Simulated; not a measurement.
The input (input.yaml):

```yaml
crystal:
  lattice:
    - [9.796073, 0.0, 0.0]
    - [0.0, 6.953181, 0.0]
    - [0.0, 0.0, 16.269254]
  atoms:
    - { symbol: Ba, position: [0.0, 0.0, 0.06146563] }
    - { symbol: Ti, position: [0.33333332, 0.84633335, 0.06146563] }
    - { symbol: O, position: [0.25161666, 0.98756668, 0.1466884] }
    - { symbol: O, position: [0.75161664, 0.98756668, 0.15006046] }
    - { symbol: O, position: [0.49676665, 0.98756668, 0.06146563] }
    - { symbol: Ba, position: [0.66666664, 0.66666668, 0.06146563] }
    - { symbol: Ti, position: [0.0, 0.51300001, 0.06146563] }
    - { symbol: O, position: [0.9182833, 0.65423334, 0.1466884] }
    - { symbol: O, position: [0.41828332, 0.65423334, 0.15006046] }
    - { symbol: O, position: [0.16343333, 0.65423334, 0.06146563] }
    - { symbol: Ba, position: [0.33333332, 0.33333334, 0.06146563] }
    - { symbol: Ti, position: [0.66666664, 0.17966667, 0.06146563] }
    - { symbol: O, position: [0.58494998, 0.32090001, 0.1466884] }
    - { symbol: O, position: [0.08495, 0.32090001, 0.15006046] }
    - { symbol: O, position: [0.83009997, 0.32090001, 0.06146563] }
    - { symbol: Ba, position: [0.49999998, 0.0, 0.23528323] }
    - { symbol: Ti, position: [0.8333333, 0.84633335, 0.23528323] }
    - { symbol: O, position: [0.75161664, 0.98756668, 0.32050599] }
    - { symbol: O, position: [0.25161666, 0.98756668, 0.32387805] }
    - { symbol: O, position: [0.99676663, 0.98756668, 0.23528323] }
    - { symbol: Ba, position: [0.16666666, 0.66666668, 0.23528323] }
    - { symbol: Ti, position: [0.49999998, 0.51300001, 0.23528323] }
    - { symbol: O, position: [0.41828332, 0.65423334, 0.32050599] }
    - { symbol: O, position: [0.9182833, 0.65423334, 0.32387805] }
    - { symbol: O, position: [0.66343331, 0.65423334, 0.23528323] }
    - { symbol: Ba, position: [0.8333333, 0.33333334, 0.23528323] }
    - { symbol: Ti, position: [0.16666666, 0.17966667, 0.23528323] }
    - { symbol: O, position: [0.08495, 0.32090001, 0.32050599] }
    - { symbol: O, position: [0.58494998, 0.32090001, 0.32387805] }
    - { symbol: O, position: [0.33009999, 0.32090001, 0.23528323] }
    - { symbol: Cl, position: [0.86272774, 0.43201112, 0.4302136] }
    - { symbol: Cl, position: [0.69606108, 0.76534446, 0.37305056] }
basis:
  ecutwfc: 420.0
kpoints:
  mp_grid: { grid: [1, 2, 1] }
hamiltonian:
  xc: pbe
  pseudopotentials: { kind: paw, paw: { folder: soft_1 } }
scf:
  occupations: { method: gaussian, width: 0.05 }
  lower_state_search: "off"
relax:
  f_tol: 0.03
  max_steps: 60
  adjacent_minimum: "off"
  constraints: [{ sites: [0, 1, 4, 5, 6, 9, 10, 11, 14] }]
```

Command:

```bash
$ dft run input.yaml --threads 4 --pin off --max-ram 10240MiB --backend cpu --events-out ev --progress --plain --runs-dir out
```

Hardware: 4 threads of Arm Neoverse V1 (shared host).

Q: Roughly how long does this run take, and how much memory?

A: 4.5 min, with a peak of 2.1 GiB, for 31 ionic steps.
